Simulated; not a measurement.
# Ba3Ir: what a guessed cell relaxes into, part 3 of 3

The task: take a trial cell of Ba3Ir to zero force and stress.

DFT PBE, scalar-relativistic, plane waves, PAW. Earlier steps stand in the parts before.

### 4 Final relaxation

The end of the coarse run is made exact in the group found at a tolerance of 0.06 Å and reduced to its primitive cell.

input.yaml reads:

```yaml
crystal:
  lattice:
    - [5.8698882917, 0.0, 0.0]
    - [-2.9349441459, 5.083472378, 0.0]
    - [0.0, 0.0, 6.1635841153]
  atoms:
    - { symbol: Ba, position: [0.0, 0.0, 0.5] }
    - { symbol: Ba, position: [0.3333333333, 0.6666666667, 0.0] }
    - { symbol: Ba, position: [0.6666666667, 0.3333333333, 0.0] }
    - { symbol: Ir, position: [0.0, 0.0, 0.0] }
basis:
  ecutwfc: 420
kpoints:
  mp_grid: { grid: [9, 9, 8] }
hamiltonian:
  xc: pbe
scf:
  occupations: { method: gaussian, width: 0.1 }
output:
  forces: true
  stress: true
  eigenvalues: true
  write_density: true
  write_potential: true
  elf: true
  volumetric_format: npy
relax:
  adjacent_minimum: "off"
  f_tol: 0.01
  max_steps: 80
  cell: { stress_tol: 0.05 }
```

Launch:

```console
$ dft run input.yaml --threads 1 --pin off --max-ram 2048MiB --backend cpu --events-out ev --progress --plain --runs-dir out
```

Output (excerpt; [...] marks lines left out):

```text
Warning: RAYON_NUM_THREADS=1 ignored (pool sized by the plan → 1); use --threads N
[...]
Pseudopotentials: kind: paw
Pseudopotential: Ba, paw, valence charge 10, recommended cutoff 420 eV (normal), Ba.paw
Pseudopotential: Ir, paw, valence charge 17, recommended cutoff 420 eV (normal), Ir.paw
Functional definition: PBE
[...]
Crystal: 4 atoms, lattice volume = 183.918 Å³
[...]
  cell:  # Å, volume = 184.1384 Å³
    - [5.873684767563802, 2.888606737596457e-11, 0.0]
    - [-2.9368423838069173, 5.086760222517505, 0.0]
    - [0.0, 0.0, 6.163004243283258]
  atoms:
    - { symbol: Ba, position: [-1.0104982416716767e-35, 9.866174517368931e-36, 0.5000000000000001] }
    - { symbol: Ba, position: [0.3333333333333334, 0.6666666666666669, 0.0] }
    - { symbol: Ba, position: [0.6666666666666669, 0.33333333333333337, 0.0] }
    - { symbol: Ir, position: [-8.034611506026347e-37, -4.341116787612519e-36, 0.0] }
```

Run time: 64 s. Hardware: 1 thread of Arm Neoverse V1, shared host; peak memory 0.57 GiB.

The steps of the relaxation:

| step | E - E(step 1) (eV/cell) | largest force component (eV/Å) | pressure (GPa) | volume (Å³) |
| --- | --- | --- | --- | --- |
| 1 | 0.0000 | 0.0000 | 0.03 | 183.92 |
| 2 | 0.0000 | 0.0000 | 0.01 | 184.14 |
| 3 | -0.0001 | 0.0000 | 0.01 | 184.14 |

Step 1 is the start. Step 3 repeats the geometry before it on a plane-wave basis chosen anew for that cell, so its energy need not be comparable with the rows above.

|  | before | after | change |
| --- | --- | --- | --- |
| a (Å) | 5.870 | 5.874 | +0.1 % |
| b (Å) | 5.870 | 5.874 | +0.1 % |
| c (Å) | 6.164 | 6.163 | 0.0 % |
| volume (Å³/atom) | 45.98 | 46.03 | +0.1 % |
| shortest distance (Å) | 3.082 | 3.082 | 0.0 % |
| space group (0.01 Å) | P6/mmm | P6/mmm | same |

The run keeps the 24 symmetry operations of the start, so it could not have lowered the symmetry.

Density in a lattice plane of the grid's cell (edges 5.87 and 5.87 Å, at 0.000 of the third edge), which holds Ba and Ir.

Ten even steps from '0' (0.09 e/Å³) to '9' (8.99 e/Å³):
```
974100000000000000001489
531000000000000000001466
100000000000000000001222
000000001111100000000000
000000111111100000000000
000001100001100000000000
000001100011000000000000
000011100110000000000000
000011111100000000000000
000001110000000001110000
000000000000000111111000
000000000000001100111000
000000000000011000110000
000000000000110000110000
000000000000111111100000
000000000000111110000000
122210000000000000000000
566410000000000000000013
998410000000000000000147
997300000000000000000379
```
Columns run along the first of these edges and rows up along the second, over one cell in 24 and 20 even steps from the bottom left corner. Atoms in the plane (fractional): Ba at (0.33, 0.67), Ba at (0.67, 0.33), Ir at (1.00, 1.00).

ELF in the same plane.

Ten even steps from ' ' (0.00) to '@' (0.88):
```
**##**++--==--::....::::::......::--====++####**
##**==------....--++######==::..::----==++######
++====--::::--++%%@@@@@@@@##--..::----====++****
--==--::..--##@@@@@@@@@@@@##==..::--====--======
==--::::==##@@##==--++%%@@##==..::--====------==
--::..--%%@@##::    --%%@@##--..::--------------
....--##@@%%==    ..**@@@@++::....::::..........
  ..==%%@@%%==..::**@@@@**::  ....::::::::::....
  ..++@@@@@@####%%@@@@**::  ..--++**####**++--..
  ..++%%@@@@@@@@@@%%++..  ..++%%@@@@@@@@@@%%++..
  ..--++**####**++--..  ::**@@@@%%####@@@@@@++..
  ....::::::::::....  ::**@@@@**::..==%%@@%%==..
............::::....::++@@@@**..    ==%%@@##--..
----------------::..--##@@%%--    ::##@@%%--..::
====------====--::..==##@@%%++--==##@@##==::::--
--======--====--::..==##@@@@@@@@@@@@##--..::--==
++****++====----::..--##@@@@@@@@%%++--::::--====
########++==----::..::==######++--....------==**
****####++====--::......::::::....::--==--++**##
--++##**======--::..          ..::--======**##++
```
Columns run along the first of these edges and rows up along the second, over one cell in 24 and 20 even steps from the bottom left corner. Atoms in the plane (fractional): Ba at (0.33, 0.67), Ba at (0.67, 0.33), Ir at (1.00, 1.00).

Both are smooth fields of the valence electrons: close to the nuclei they are not physical.

Maxima of ELF outside the ion cores: 0.48 between the atoms, 3.0 Å from Ba.

### 5 Variant: occupations.method methfessel_paxton, occupations.width 0.005, preconditioner resta, mixing.algorithm msr1, mixing.beta 0.9

input.yaml reads:

```yaml
crystal:
  lattice:
    - [5.8736847676, 0.0, 0.0]
    - [-2.9368423838, 5.0867602225, 0.0]
    - [0.0, 0.0, 6.1630042433]
  atoms:
    - { symbol: Ba, position: [0.0, 0.0, 0.5] }
    - { symbol: Ba, position: [0.3333333333, 0.6666666667, 0.0] }
    - { symbol: Ba, position: [0.6666666667, 0.3333333333, 0.0] }
    - { symbol: Ir, position: [0.0, 0.0, 0.0] }
basis:
  ecutwfc: 420
kpoints:
  mp_grid: { grid: [9, 9, 8] }
hamiltonian:
  xc: pbe
scf:
  occupations: { method: methfessel_paxton, width: 0.005 }
  mixing: { preconditioner: resta, algorithm: msr1, beta: 0.9 }
output:
  forces: true
  eigenvalues: true
  stress: true
```

Launch:

```console
$ dft run input.yaml --threads 1 --pin off --max-ram 2048MiB --backend cpu --events-out ev --progress --plain --runs-dir out
```

Output (excerpt; [...] marks lines left out):

```text
Warning: RAYON_NUM_THREADS=1 ignored (pool sized by the plan → 1); use --threads N
[...]
[... 4 set-up lines as earlier in the session ...]
[...]
Crystal: 4 atoms, lattice volume = 184.138 Å³
[...]
  atom   1  Ba     0.00000000    -0.00000000     0.00000000
  atom   2  Ba     0.00000000     0.00000000     0.00000000
  atom   3  Ba    -0.00000000    -0.00000000    -0.00000000
  atom   4  Ir     0.00000000     0.00000000     0.00000000
[...]
--- Stress (GPa, compression-positive) ---
       -0.010318      -0.000000       0.000000
       -0.000000      -0.010318      -0.000000
        0.000000      -0.000000       0.021459
  P = ⅓ Tr σ = 0.0003 GPa (0.003 kbar)
--- Band table (eV; the first three rows and the last of 60) ---
[... band rows left out ...]
[...]
```

Wall time 18 s (1 thread of Arm Neoverse V1, shared host); peak memory 0.54 GiB.

| run | ending | energy change | pressure (GPa) | gap (eV) | force (eV/Å) | cycles | time |
| --- | --- | --- | --- | --- | --- | --- | --- |
| step 4 | converged | 0 | 0.0 | 0.00 | 0.00 | - | 64 s |
| variant | converged | +0.3 meV/atom (σ→0) | 0.0 | 0.00 | 0.00 | 8 | 18 s |

Changing the smearing and mixing leaves the energy as it was (+0.3 meV/atom).

### 6 Summary of results

This closing draws on all 3 parts. Changes of volume or cell count from the first structure of part 1.

| quantity | value |
| --- | --- |
| symmetry at the end (tolerance 0.05 Å) | space group P6/mmm (No. 191) |
| conventional cell | a = 5.874 Å, b = 5.874 Å, c = 6.163 Å, α = 90.00°, β = 90.00°, γ = 120.00° |
| volume | 46.03 Å³/atom |
| energy over the elements | +0.03 eV/atom |
| gap on the mesh | none (metal) |

In words: The space group P6/mmm (No. 191) is kept, and the volume per atom grows by 48.7 % from the first guess. The formation energy of this structure is too near zero to say whether it is bound against the elements. No finished test with a distortion of lower symmetry is shown, so the end may be a saddle point. The runs treat Ir without spin-orbit coupling.
